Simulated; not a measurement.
# VCoB3: one candidate structure, part 2 of 3

Where does VCoB3 go from the start given, tetragonal perovskite type (P4mm, No. 99)?

DFT PBE, scalar-relativistic, plane waves, PAW. Earlier steps stand in the parts before.

**3. A loose first relaxation**

File input.yaml:

```yaml
crystal:
  lattice:
    - [3.2824689567, 0.0, 0.0]
    - [0.0, 3.2824689567, 0.0]
    - [0.0, 0.0, 3.3236026529]
  atoms:
    - { symbol: V, position: [0.0, 0.0, 0.0] }
    - { symbol: Co, position: [0.5, 0.5, 0.515] }
    - { symbol: B, position: [0.5, 0.5, 0.975] }
    - { symbol: B, position: [0.0, 0.5, 0.485] }
    - { symbol: B, position: [0.5, 0.0, 0.485] }
basis:
  ecutwfc: 420
kpoints:
  mp_grid: { grid: [6, 6, 6] }
hamiltonian:
  xc: pbe
scf:
  occupations: { method: gaussian, width: 0.1 }
  lower_state_search: "off"
output:
  forces: true
  stress: true
  eigenvalues: true
relax:
  adjacent_minimum: "off"
  f_tol: 0.04
  max_steps: 70
  cell: { stress_tol: 0.4 }
```

The run is started by

```
$ dft run input.yaml --threads 1 --pin off --max-ram 2560MiB --backend cpu --events-out ev --progress --plain --runs-dir out
```

Standard output:

```text
Warning: RAYON_NUM_THREADS=1 ignored (pool sized by the plan → 1); use --threads N
Engine: dft, aarch64-unknown-linux-gnu
Pseudopotentials: kind: paw
Pseudopotential: V, paw, valence charge 13, recommended cutoff 420 eV (normal), V.paw
Pseudopotential: Co, paw, valence charge 17, recommended cutoff 420 eV (normal), Co.paw
Pseudopotential: B, paw, valence charge 3, recommended cutoff 420 eV (normal), B.paw
Functional definition: PBE
  parameter kappa = 0.804
  parameter beta = 0.06672455060314922
  exchange = pbe_x(kappa = kappa, mu = beta*pi^2/3)
  correlation = pbe_c(beta = beta)
Crystal: 5 atoms, lattice volume = 35.810 Å³
Basis set: ecut = 420 eV, 739 PW (Γ), exchange–correlation on 48×48×48 points (8 copies of the dense FFT grid, shifted against one another)
Bands: 25, of which v1, the nominal top of the filled ones, is band 20 counted from 1 (19 counted from 0)
Symmetry: 8 space group operations
Space group: P4mm (ITA 99), of the structure as read, at distance tolerance 3.3e-5 Å
k-points: 40 of 216 (time reversal used)
Non-local potential: V, projectors of the file, l = 0: 3, l = 1: 2, l = 2: 3, l = 3: 1
Non-local potential: Co, projectors of the file, l = 0: 3, l = 1: 2, l = 2: 3, l = 3: 1
Non-local potential: B, projectors of the file, l = 0: 2, l = 1: 2, l = 2: 1
PAW form: soft (Blöchl's): semilocal exchange-correlation on the pseudo side does not see the compensation charge
PAW one-centre angular grid: V, 590 points (default); XC on 64 Gauss nodes
PAW one-centre angular grid: Co, 590 points (default); XC on 64 Gauss nodes
PAW one-centre angular grid: B, 110 points (default); XC on 64 Gauss nodes
Initial density: superposition of atomic densities (neutral atoms: chi_scale 0, normalization atom), corrected by the library's trained network
Initial wavefunctions: pseudopotential atomic-orbital guess
Functional: x = pbe(κ = 0.804, μ = 0.2195149727645171), c = pbe(β = 0.06672455060314922)
SCF iter   1: F=—  HF=-8498.841953 eV  |F-HF|=—  |Δ(HF+E_count)|=         —  Δρ=5.44e-2  dr2=1.03e0  ethr=1.77e-3  ⟨swp⟩=5.0  Hψ=3884  notcnv=0
preconditioner: auto → Kerker (q_TF=auto, 2.767 Å⁻¹)  [metal: Δε(μ)=0.066 eV  Ē_g=8.224 eV  σ=0.100 eV  W_gap=0.35  n_scr=18 (ndim 8)  ℏωp=29.8 eV  f_vac=0.000  D(μ)=1.61/eV (n_scr^D=18)]
SCF iter   2: F=—  HF=-8498.701503 eV  |F-HF|=—  |Δ(HF+E_count)|=   1.40e-1  Δρ=2.32e-2  dr2=2.68e-1  ethr=1.77e-3  ⟨swp⟩=2.0  Hψ=1525  notcnv=0  defer=33
SCF iter   3: F=—  HF=-8498.663420 eV  |F-HF|=—  |Δ(HF+E_count)|=   3.81e-2  Δρ=7.03e-3  dr2=2.42e-2  ethr=6.88e-4  ⟨swp⟩=2.0  Hψ=1223  notcnv=0  defer=33
SCF iter   4: F=—  HF=-8498.659068 eV  |F-HF|=—  |Δ(HF+E_count)|=   4.35e-3  Δρ=2.40e-3  dr2=2.07e-3  ethr=6.22e-5  ⟨swp⟩=2.0  Hψ=1296  notcnv=0  defer=33
SCF iter   5: F=—  HF=-8498.659022 eV  |F-HF|=—  |Δ(HF+E_count)|=   4.60e-5  Δρ=7.32e-4  dr2=1.54e-4  ethr=5.30e-6  ⟨swp⟩=1.9  Hψ=1062  notcnv=0  defer=33
SCF iter   6: F=—  HF=-8498.659009 eV  |F-HF|=—  |Δ(HF+E_count)|=   1.30e-5  Δρ=2.28e-4  dr2=9.34e-6  ethr=3.95e-7  ⟨swp⟩=2.0  Hψ=1375  notcnv=0  defer=33
SCF iter   7: F=—  HF=-8498.658982 eV  |F-HF|=—  |Δ(HF+E_count)|=   2.67e-5  Δρ=2.88e-5  dr2=2.28e-7  ethr=2.40e-8  ⟨swp⟩=2.0  Hψ=1590  notcnv=0  defer=33
SCF iter   8: F=—  HF=-8498.658982 eV  |F-HF|=—  |Δ(HF+E_count)|=   2.03e-8  Δρ=1.58e-5  dr2=1.03e-7  ethr=2.56e-10  ⟨swp⟩=8.1  Hψ=3718  notcnv=0
SCF iter   9: F=-8498.658982 eV  HF=-8498.658982 eV  |F-HF|=4.63e-9  |Δ(HF+E_count)|=   1.04e-8  Δρ=3.49e-6  dr2=5.00e-9  ethr=2.56e-10  ⟨swp⟩=3.9  Hψ=2858  notcnv=0
SCF 1 converged in 9 iterations: F = -8498.658982 eV  dr2 = 5.00e-9
relax step   1: F+E_penalty+E_count = -8498.65898187 eV  Δ(F+E_penalty+E_count) = +0.000e0 eV  max|allowed force component| = 8.209e0 eV/Å  Δτ_max = 0.0000 Å  P = +114.426 GPa  Ω = 35.810 Å³  (9 SCF iters, dr2 threshold 1.00e-7 eV, accepted)
Crystal: 5 atoms, lattice volume = 40.579 Å³
Basis set: ecut = 420 eV, 775 PW (Γ), exchange–correlation on 48×48×48 points (8 copies of the dense FFT grid, shifted against one another)
Initial density: handed on by an earlier stage of this run
Initial wavefunctions: those handed on with the density
SCF iter   1: F=—  HF=-8501.357358 eV  |F-HF|=—  |Δ(HF+E_count)|=         —  Δρ=5.91e-2  dr2=1.53e0  ethr=3.10e-3  ⟨swp⟩=5.2  Hψ=4473  notcnv=0
preconditioner: auto → Kerker (q_TF=auto, 2.710 Å⁻¹)  [metal: Δε(μ)=0.039 eV  Ē_g=7.240 eV  σ=0.100 eV  W_gap=0.22  n_scr=18 (ndim 8)  ℏωp=28.0 eV  f_vac=0.000  D(μ)=2.94/eV (n_scr^D=26)]
SCF iter   2: F=—  HF=-8501.296779 eV  |F-HF|=—  |Δ(HF+E_count)|=   6.06e-2  Δρ=2.29e-2  dr2=3.06e-1  ethr=3.10e-3  ⟨swp⟩=2.0  Hψ=1442  notcnv=0  defer=14
SCF iter   3: F=—  HF=-8501.277265 eV  |F-HF|=—  |Δ(HF+E_count)|=   1.95e-2  Δρ=9.95e-3  dr2=4.42e-2  ethr=7.85e-4  ⟨swp⟩=1.9  Hψ=1121  notcnv=0  defer=19
SCF iter   4: F=—  HF=-8501.273985 eV  |F-HF|=—  |Δ(HF+E_count)|=   3.28e-3  Δρ=2.71e-3  dr2=1.21e-3  ethr=1.13e-4  ⟨swp⟩=2.0  Hψ=1234  notcnv=0  defer=19
SCF iter   5: F=—  HF=-8501.274127 eV  |F-HF|=—  |Δ(HF+E_count)|=   1.42e-4  Δρ=7.04e-4  dr2=1.16e-4  ethr=3.09e-6  ⟨swp⟩=2.0  Hψ=1379  notcnv=0  defer=19
SCF iter   6: F=—  HF=-8501.274060 eV  |F-HF|=—  |Δ(HF+E_count)|=   6.73e-5  Δρ=3.09e-4  dr2=3.78e-5  ethr=2.98e-7  ⟨swp⟩=2.0  Hψ=1775  notcnv=0  defer=19
SCF iter   7: F=—  HF=-8501.274060 eV  |F-HF|=—  |Δ(HF+E_count)|=   3.70e-8  Δρ=1.15e-4  dr2=4.47e-6  ethr=9.70e-8  ⟨swp⟩=1.6  Hψ=1013  notcnv=0  defer=19
SCF iter   8: F=-8501.274059 eV  HF=-8501.274059 eV  |F-HF|=2.16e-8  |Δ(HF+E_count)|=   2.78e-7  Δρ=1.37e-5  dr2=4.32e-8  ethr=1.28e-9  ⟨swp⟩=5.5  Hψ=4115  notcnv=0
SCF 2 converged in 8 iterations: F = -8501.274059 eV  dr2 = 4.32e-8
relax step   2: F+E_penalty+E_count = -8501.27405926 eV  Δ(F+E_penalty+E_count) = -2.615e0 eV  max|allowed force component| = 4.829e0 eV/Å  Δτ_max = 0.0305 Å  P = +52.669 GPa  Ω = 40.579 Å³  energy of the carried Pulay correction = -8.544e-3 eV  (8 SCF iters, dr2 threshold 5.00e-7 eV, accepted)
Crystal: 5 atoms, lattice volume = 45.729 Å³
Basis set: ecut = 420 eV, 895 PW (Γ), exchange–correlation on 48×48×48 points (8 copies of the dense FFT grid, shifted against one another)
SCF iter   1: F=—  HF=-8502.570222 eV  |F-HF|=—  |Δ(HF+E_count)|=         —  Δρ=4.91e-2  dr2=1.33e0  ethr=3.10e-3  ⟨swp⟩=5.3  Hψ=4501  notcnv=0
preconditioner: auto → Kerker (q_TF=auto, 2.657 Å⁻¹)  [metal: Δε(μ)=0.023 eV  Ē_g=6.435 eV  σ=0.100 eV  W_gap=0.13  n_scr=18 (ndim 8)  ℏωp=26.3 eV  f_vac=0.000  D(μ)=3.71/eV (n_scr^D=32)]
SCF iter   2: F=—  HF=-8502.513207 eV  |F-HF|=—  |Δ(HF+E_count)|=   5.70e-2  Δρ=2.08e-2  dr2=2.97e-1  ethr=3.10e-3  ⟨swp⟩=1.6  Hψ=1348  notcnv=0  defer=5
SCF iter   3: F=—  HF=-8502.492018 eV  |F-HF|=—  |Δ(HF+E_count)|=   2.12e-2  Δρ=7.47e-3  dr2=2.88e-2  ethr=7.62e-4  ⟨swp⟩=1.8  Hψ=1046  notcnv=0  defer=15
SCF iter   4: F=—  HF=-8502.490236 eV  |F-HF|=—  |Δ(HF+E_count)|=   1.78e-3  Δρ=2.23e-3  dr2=9.61e-4  ethr=7.39e-5  ⟨swp⟩=2.1  Hψ=1143  notcnv=0  defer=15
SCF iter   5: F=—  HF=-8502.490243 eV  |F-HF|=—  |Δ(HF+E_count)|=   6.59e-6  Δρ=5.88e-4  dr2=1.05e-4  ethr=2.46e-6  ⟨swp⟩=2.0  Hψ=1356  notcnv=0  defer=16
SCF iter   6: F=—  HF=-8502.490242 eV  |F-HF|=—  |Δ(HF+E_count)|=   7.24e-7  Δρ=1.67e-4  dr2=1.49e-5  ethr=2.68e-7  ⟨swp⟩=2.6  Hψ=1777  notcnv=0  defer=17
SCF iter   7: F=—  HF=-8502.490242 eV  |F-HF|=—  |Δ(HF+E_count)|=   5.19e-7  Δρ=6.03e-5  dr2=1.57e-6  ethr=3.83e-8  ⟨swp⟩=2.3  Hψ=1394  notcnv=0  defer=17
SCF iter   8: F=-8502.490241 eV  HF=-8502.490241 eV  |F-HF|=2.83e-8  |Δ(HF+E_count)|=   1.00e-7  Δρ=1.41e-5  dr2=4.69e-8  ethr=1.28e-9  ⟨swp⟩=6.2  Hψ=4131  notcnv=0
SCF 3 converged in 8 iterations: F = -8502.490241 eV  dr2 = 4.69e-8
relax step   3: F+E_penalty+E_count = -8502.49024146 eV  Δ(F+E_penalty+E_count) = -1.216e0 eV  max|allowed force component| = 1.737e0 eV/Å  Δτ_max = 0.0650 Å  P = +11.032 GPa  Ω = 45.729 Å³  energy of the carried Pulay correction = -1.666e-2 eV  (8 SCF iters, dr2 threshold 5.00e-7 eV, accepted)
[... from here on, the SCF cycles and remarks between the steps are left out ...]
relax step   4: F+E_penalty+E_count = -8502.78169372 eV  Δ(F+E_penalty+E_count) = -2.915e-1 eV  max|allowed force component| = 1.902e0 eV/Å  Δτ_max = 0.0825 Å  P = -1.578 GPa  Ω = 47.734 Å³  energy of the carried Pulay correction = -1.955e-2 eV  (7 SCF iters, dr2 threshold 5.00e-7 eV, accepted)
relax step   5: F+E_penalty+E_count = -8503.43917058 eV  Δ(F+E_penalty+E_count) = -6.575e-1 eV  max|allowed force component| = 3.224e0 eV/Å  Δτ_max = 0.1953 Å  P = -14.933 GPa  Ω = 49.685 Å³  energy of the carried Pulay correction = -2.224e-2 eV  (8 SCF iters, dr2 threshold 5.00e-7 eV, accepted)
relax step   6: F+E_penalty+E_count = -8504.07799149 eV  Δ(F+E_penalty+E_count) = -6.388e-1 eV  max|allowed force component| = 1.642e0 eV/Å  Δτ_max = 0.1953 Å  P = -20.690 GPa  Ω = 49.837 Å³  energy of the carried Pulay correction = -2.244e-2 eV  (7 SCF iters, dr2 threshold 5.00e-7 eV, accepted)
relax step   7: F+E_penalty+E_count = -8505.11546598 eV  Δ(F+E_penalty+E_count) = -1.037e0 eV  max|allowed force component| = 1.987e0 eV/Å  Δτ_max = 0.0784 Å  P = -9.125 GPa  Ω = 45.356 Å³  energy of the carried Pulay correction = -1.610e-2 eV  (8 SCF iters, dr2 threshold 5.00e-7 eV, accepted)
relax step   8: F+E_penalty+E_count = -8505.88180498 eV  Δ(F+E_penalty+E_count) = -7.663e-1 eV  max|allowed force component| = 1.215e0 eV/Å  Δτ_max = 0.1268 Å  P = +3.142 GPa  Ω = 41.514 Å³  energy of the carried Pulay correction = -1.010e-2 eV  (7 SCF iters, dr2 threshold 5.00e-7 eV, accepted)
relax step   9: F+E_penalty+E_count = -8506.18150106 eV  Δ(F+E_penalty+E_count) = -2.997e-1 eV  max|allowed force component| = 6.524e-1 eV/Å  Δτ_max = 0.1234 Å  P = +14.552 GPa  Ω = 38.926 Å³  energy of the carried Pulay correction = -5.706e-3 eV  (8 SCF iters, dr2 threshold 5.00e-7 eV, accepted)
relax step  10: F+E_penalty+E_count = -8506.31542190 eV  Δ(F+E_penalty+E_count) = -1.339e-1 eV  max|allowed force component| = 6.115e-1 eV/Å  Δτ_max = 0.0320 Å  P = +1.129 GPa  Ω = 39.915 Å³  energy of the carried Pulay correction = -7.418e-3 eV  (6 SCF iters, dr2 threshold 5.00e-7 eV, accepted)
relax step  11: F+E_penalty+E_count = -8506.19902384 eV  Δ(F+E_penalty+E_count) = +1.164e-1 eV  max|allowed force component| = 1.606e0 eV/Å  Δτ_max = 0.1067 Å  P = +7.204 GPa  Ω = 39.584 Å³  energy of the carried Pulay correction = -6.850e-3 eV  (8 SCF iters, dr2 threshold 5.00e-7 eV, rejected (line search))
relax step  12: F+E_penalty+E_count = -8506.33177083 eV  Δ(F+E_penalty+E_count) = -1.635e-2 eV  max|allowed force component| = 8.802e-2 eV/Å  Δτ_max = 0.0289 Å  P = +0.098 GPa  Ω = 40.098 Å³  energy of the carried Pulay correction = -7.731e-3 eV  (9 SCF iters, accepted)
relax step  13: F+E_penalty+E_count = -8506.33231254 eV  Δ(F+E_penalty+E_count) = -5.417e-4 eV  max|allowed force component| = 9.950e-3 eV/Å  Δτ_max = 0.0051 Å  P = -0.039 GPa  Ω = 40.111 Å³  energy of the carried Pulay correction = -7.752e-3 eV  (6 SCF iters, dr2 threshold 4.84e-7 eV, accepted)
relax step  14: F+E_penalty+E_count = -8506.59827216 eV  Δ(F+E_penalty+E_count) = -2.660e-1 eV  max|allowed force component| = 1.000e-1 eV/Å  Δτ_max = 0.0000 Å  P = +7.627 GPa  Ω = 40.111 Å³  stress off target by 1.98e1 GPa  SCF on the basis re-selected at this cell (its energy is not comparable with the rows above)  (8 SCF iters)
relax step  15: F+E_penalty+E_count = -8506.71920909 eV  Δ(F+E_penalty+E_count) = -1.209e-1 eV  max|allowed force component| = 4.897e-2 eV/Å  Δτ_max = 0.0261 Å  P = +5.371 GPa  Ω = 40.279 Å³  energy of the carried Pulay correction = -2.278e-4 eV  (7 SCF iters, dr2 threshold 5.00e-7 eV, accepted)
relax step  16: F+E_penalty+E_count = -8506.84303628 eV  Δ(F+E_penalty+E_count) = -1.238e-1 eV  max|allowed force component| = 8.950e-2 eV/Å  Δτ_max = 0.0362 Å  P = +2.581 GPa  Ω = 40.560 Å³  energy of the carried Pulay correction = -6.501e-4 eV  (7 SCF iters, dr2 threshold 5.00e-7 eV, accepted)
relax step  17: F+E_penalty+E_count = -8506.92482650 eV  Δ(F+E_penalty+E_count) = -8.179e-2 eV  max|allowed force component| = 2.162e-1 eV/Å  Δτ_max = 0.0301 Å  P = +2.544 GPa  Ω = 40.457 Å³  energy of the carried Pulay correction = -3.973e-4 eV  (8 SCF iters, dr2 threshold 5.00e-7 eV, accepted)
relax step  18: F+E_penalty+E_count = -8506.94072822 eV  Δ(F+E_penalty+E_count) = -1.590e-2 eV  max|allowed force component| = 1.085e-1 eV/Å  Δτ_max = 0.0205 Å  P = -0.296 GPa  Ω = 40.712 Å³  energy of the carried Pulay correction = -8.198e-4 eV  (7 SCF iters, dr2 threshold 5.00e-7 eV, accepted)
relax step  19: F+E_penalty+E_count = -8506.94144775 eV  Δ(F+E_penalty+E_count) = -7.195e-4 eV  max|allowed force component| = 1.716e-2 eV/Å  Δτ_max = 0.0037 Å  P = +0.069 GPa  Ω = 40.686 Å³  energy of the carried Pulay correction = -7.759e-4 eV  (6 SCF iters, dr2 threshold 5.00e-7 eV, accepted)
relax step  20: F+E_penalty+E_count = -8506.96565822 eV  Δ(F+E_penalty+E_count) = -2.421e-2 eV  max|allowed force component| = 2.409e-2 eV/Å  Δτ_max = 0.0000 Å  P = +0.913 GPa  Ω = 40.686 Å³  stress off target by 2.50e0 GPa  SCF on the basis re-selected at this cell (its energy is not comparable with the rows above)  (7 SCF iters)
relax step  21: F+E_penalty+E_count = -8506.96835747 eV  Δ(F+E_penalty+E_count) = -2.699e-3 eV  max|allowed force component| = 2.029e-2 eV/Å  Δτ_max = 0.0050 Å  P = +0.057 GPa  Ω = 40.821 Å³  energy of the carried Pulay correction = -2.082e-4 eV  (6 SCF iters, dr2 threshold 5.00e-7 eV, accepted)
iter 1 solved again at ethr=1.70e-7 eV; its pass at ethr=3.10e-3 eV (dr2=6.65e-5 eV) is discarded
SCF iter   1: F=—  HF=-8506.968651 eV  |F-HF|=—  |Δ(HF+E_count)|=         —  Δρ=1.92e-4  dr2=3.73e-7  ethr=1.70e-7  ⟨swp⟩=3.2  Hψ=6529  notcnv=0
preconditioner: auto → Kerker (q_TF=auto, 2.708 Å⁻¹)  [metal: Δε(μ)=0.056 eV  Ē_g=6.880 eV  σ=0.100 eV  W_gap=0.30  n_scr=16 (ndim 8)  ℏωp=27.9 eV  f_vac=0.000  D(μ)=2.96/eV (n_scr^D=36)]
SCF iter   2: F=—  HF=-8506.968633 eV  |F-HF|=—  |Δ(HF+E_count)|=   1.84e-5  Δρ=9.82e-5  dr2=1.30e-7  ethr=9.58e-10  ⟨swp⟩=1.9  Hψ=1476  notcnv=0
iter 3 did not close the SCF: its close was put off for the readings that it lacked (scf_convergence_deferred on its scf_iter line)
SCF iter   3: F=-8506.968640 eV  HF=-8506.968640 eV  |F-HF|=1.93e-10  |Δ(HF+E_count)|=   7.28e-6  Δρ=2.90e-6  dr2=1.56e-9  ethr=3.34e-10  ⟨swp⟩=1.0  Hψ=1000  notcnv=0
iter 4 did not close the SCF: its close was put off for the readings that it lacked (scf_convergence_deferred on its scf_iter line)
SCF iter   4: F=-8506.968640 eV  HF=-8506.968640 eV  |F-HF|=7.64e-11  |Δ(HF+E_count)|=   1.03e-9  Δρ=7.76e-7  dr2=2.31e-10  ethr=3.99e-12  ⟨swp⟩=2.2  Hψ=1733  notcnv=0
iter 5 did not close the SCF: its close was put off for the readings that it lacked (scf_convergence_deferred on its scf_iter line)
SCF iter   5: F=-8506.968640 eV  HF=-8506.968640 eV  |F-HF|=4.37e-11  |Δ(HF+E_count)|=  3.09e-11  Δρ=5.81e-7  dr2=9.89e-11  ethr=1.00e-12  ⟨swp⟩=2.2  Hψ=1623  notcnv=0
SCF iter   6: F=-8506.968640 eV  HF=-8506.968640 eV  |F-HF|=3.64e-12  |Δ(HF+E_count)|=  3.64e-11  Δρ=1.44e-7  dr2=5.90e-12  ethr=1.00e-12  ⟨swp⟩=2.0  Hψ=2768  notcnv=0
SCF 22 converged in 6 iterations: F = -8506.968640 eV  dr2 = 5.90e-12
relax step  22: F+E_penalty+E_count = -8506.96864000 eV  Δ(F+E_penalty+E_count) = -2.825e-4 eV  max|allowed force component| = 2.054e-2 eV/Å  Δτ_max = 0.0000 Å  P = +0.054 GPa  Ω = 40.821 Å³  stress off target by 2.26e-1 GPa  SCF on the basis re-selected at this cell (its energy is not comparable with the rows above)  (6 SCF iters)
basis re-selected at this cell: Δ(F+E_penalty+E_count) = -2.825e-4 eV, ΔP = -0.004 GPa vs the last step (what re-selecting the basis moved, of the pressure what is left beyond the Pulay correction that the steps carried, after the strain that the cell walked since its last selection, with what the two solves' SCF thresholds leave and, on support functions, any second-order correction that the steps lacked; it is no measure of the basis error at this ecutwfc). This SCF's stress stands 2.26e-1 GPa from its target on what of the cell is left free (relax.cell.stress_tol is 4.00e-1 GPa) and its largest allowed force component is 2.05e-2 eV/Å (relax.f_tol is 4.00e-2 eV/Å): within both
SCF converged after 6 iterations
Free energy (F): -8506.968640 eV
Harris-Foulkes:  -8506.968640 eV  (|F-HF|=3.64e-12)
Internal energy: -8506.953857 eV  (E = F + TS)
E sigma→0 (E₀):  -8506.961248 eV
Entropy (-TS):   -0.014783 eV (-2.957 meV/atom)
Fermi energy:    16.415275 eV
--- Per-component energies (eV) ---
  E_band       = -362.835828
  E_kinetic    = 944.728189
  E_local      = -4556.027355  (includes V_loc(G=0)·N_el)
  E_nonlocal   = 440.431959
  E_hartree    = 1996.885041
  E_xc         = -389.525557
  E_vxc        = -490.096394  (∫ρ·V_xc dr)
  E_paw        = -2864.014064  (= ΣΔE_a)
  E_vpaw       = -695.642668  (= ΣTr[D̂ρ^β])
  E_aug_tail   = 0.000302  (compensation charges beyond the density's cutoff)
  E_ewald      = -4079.432371
  E_smearing   = -0.014783  (= −TS)
  E_closure    = 0.000000  (closes the sum)
  Σ components = -8506.968640   (vs F -8506.968640, Δ=0.00e0)
--- Forces (eV/Å), atoms counted from 1 ---
  atom   1  V     -0.00000000     0.00000000    -0.00092053
  atom   2  Co     0.00000000    -0.00000000    -0.02054042
  atom   3  B     -0.00000000     0.00000000    -0.01422404
  atom   4  B     -0.00000000    -0.00000000     0.01784240
  atom   5  B      0.00000000    -0.00000000     0.01784240
  max |Σ_I F_I| component: 1.95e-7 eV/Å
--- Stress (GPa, compression-positive) ---
       -0.032878       0.000000      -0.000000
        0.000000      -0.032878      -0.000000
       -0.000000      -0.000000       0.226261
  P = ⅓ Tr σ = 0.0535 GPa (0.535 kbar)
--- Band table (eV; the first three rows and the last of 40) ---
  k-point 0: bands = ["-78.5166", "-47.9640", "-42.0092", "-41.7133", "-41.7133", "-21.9049", "-21.7360", "-21.7360", "1.1759", "8.3218", "10.3763", "11.4403", "11.4403", "12.5275", "14.1344", "14.2633", "15.0564", "15.0564", "15.4399", "17.4137", "17.4397", "17.4397", "17.5265", "20.6275", "21.4300"]
  k-point 1: bands = ["-78.5166", "-47.9640", "-42.0091", "-41.7133", "-41.7133", "-21.9052", "-21.7360", "-21.7360", "1.2456", "7.7494", "10.8985", "11.4087", "11.4087", "12.5501", "14.2164", "14.3988", "15.0160", "15.0160", "15.4458", "17.2911", "17.5179", "17.7052", "17.7052", "20.6907", "21.4257"]
  k-point 2: bands = ["-78.5165", "-47.9640", "-42.0091", "-41.7133", "-41.7133", "-21.9060", "-21.7360", "-21.7360", "1.3966", "6.9586", "11.3477", "11.3477", "11.5524", "12.5987", "14.1201", "14.9475", "14.9475", "15.0112", "15.4577", "17.0439", "17.5008", "18.3446", "18.3446", "20.8185", "21.2235"]
  k-point 39: bands = ["-78.5128", "-47.9196", "-42.0044", "-41.7400", "-41.7400", "-21.9368", "-21.9368", "-21.8506", "5.6494", "7.8173", "7.8173", "9.7312", "10.0083", "12.7086", "12.7086", "13.8408", "14.4774", "14.4774", "15.9382", "16.3014", "18.1443", "18.4305", "18.9816", "18.9816", "21.9175"]
--- Relaxed structure (19 steps of the walk, 18 accepted, 3 SCFs on fresh bases) ---
  F+E_penalty+E_count = -8506.96864000 eV   max|allowed force component| = 2.054e-2 eV/Å   (the final SCF, on the basis selected at the relaxed cell)
  cell:  # Å, volume = 40.8207 Å³
    - [2.9393609994807752, 1.9179516841400043e-33, 1.2568577130129965e-32]
    - [1.1507710104840026e-33, 2.9393609994807752, 0.0]
    - [1.2726078096675826e-32, 0.0, 4.724705320932905]
  atoms:
    - { symbol: V, position: [1.8606742109994684e-33, -6.588873714519077e-83, -0.021299302678581114] }
    - { symbol: Co, position: [0.5, 0.5, 0.6578679416664364] }
    - { symbol: B, position: [0.5, 0.5, 1.1215904302959645] }
    - { symbol: B, position: [-1.3040121194943058e-33, 0.5, 0.3509204653580897] }
    - { symbol: B, position: [0.5, -4.276423536147513e-50, 0.3509204653580897] }
```

Run time: 3 min. Hardware: 1 thread of Arm Neoverse N1, shared host; peak memory 0.37 GiB.

Step by step:

| step | E - E(step 1) (eV/cell) | largest force component (eV/Å) | pressure (GPa) | volume (Å³) |
| --- | --- | --- | --- | --- |
| 1 | 0.0000 | 8.2095 | 114.43 | 35.81 |
| 2 | -2.6151 | 4.8293 | 52.67 | 40.58 |
| 3 | -3.8313 | 1.7374 | 11.03 | 45.73 |
| 4 | -4.1227 | 1.9019 | -1.58 | 47.73 |
| 5 | -4.7802 | 3.2242 | -14.93 | 49.68 |
| 6 | -5.4190 | 1.6425 | -20.69 | 49.84 |
| 7 | -6.4565 | 1.9871 | -9.12 | 45.36 |
| 8 | -7.2228 | 1.2150 | 3.14 | 41.51 |
| 9 | -7.5225 | 0.6524 | 14.55 | 38.93 |
| 10 | -7.6564 | 0.6115 | 1.13 | 39.91 |
| 11 | -7.5400 | 1.6062 | 7.20 | 39.58 |
| 12 | -7.6728 | 0.0880 | 0.10 | 40.10 |
| 13 | -7.6733 | 0.0100 | -0.04 | 40.11 |
| 14 | -7.9393 | 0.1000 | 7.63 | 40.11 |
| 15 | -8.0602 | 0.0490 | 5.37 | 40.28 |
| 16 | -8.1841 | 0.0895 | 2.58 | 40.56 |
| 17 | -8.2658 | 0.2162 | 2.54 | 40.46 |
| 18 | -8.2817 | 0.1085 | -0.30 | 40.71 |
| 19 | -8.2825 | 0.0172 | 0.07 | 40.69 |
| 20 | -8.3067 | 0.0241 | 0.91 | 40.69 |
| 21 | -8.3094 | 0.0203 | 0.06 | 40.82 |
| 22 | -8.3097 | 0.0205 | 0.05 | 40.82 |

Step 1 is the start. Steps 14, 20, 22 each repeat the geometry before them on a plane-wave basis chosen anew, so the energy can jump there without any move. Step 11 was tried and not accepted.

|  | before | after | change |
| --- | --- | --- | --- |
| a (Å) | 3.282 | 2.939 | -10.5 % |
| b (Å) | 3.282 | 2.939 | -10.5 % |
| c (Å) | 3.324 | 4.725 | +42.2 % |
| volume (Å³/atom) | 7.16 | 8.16 | +14.0 % |
| shortest distance (Å) | 1.529 | 1.826 | +19.4 % |
| space group (0.01 Å) | P4mm | P4mm | same |

The run keeps the 8 symmetry operations of the start, so it could not have lowered the symmetry.

(Part 2 of 3 ends here.)
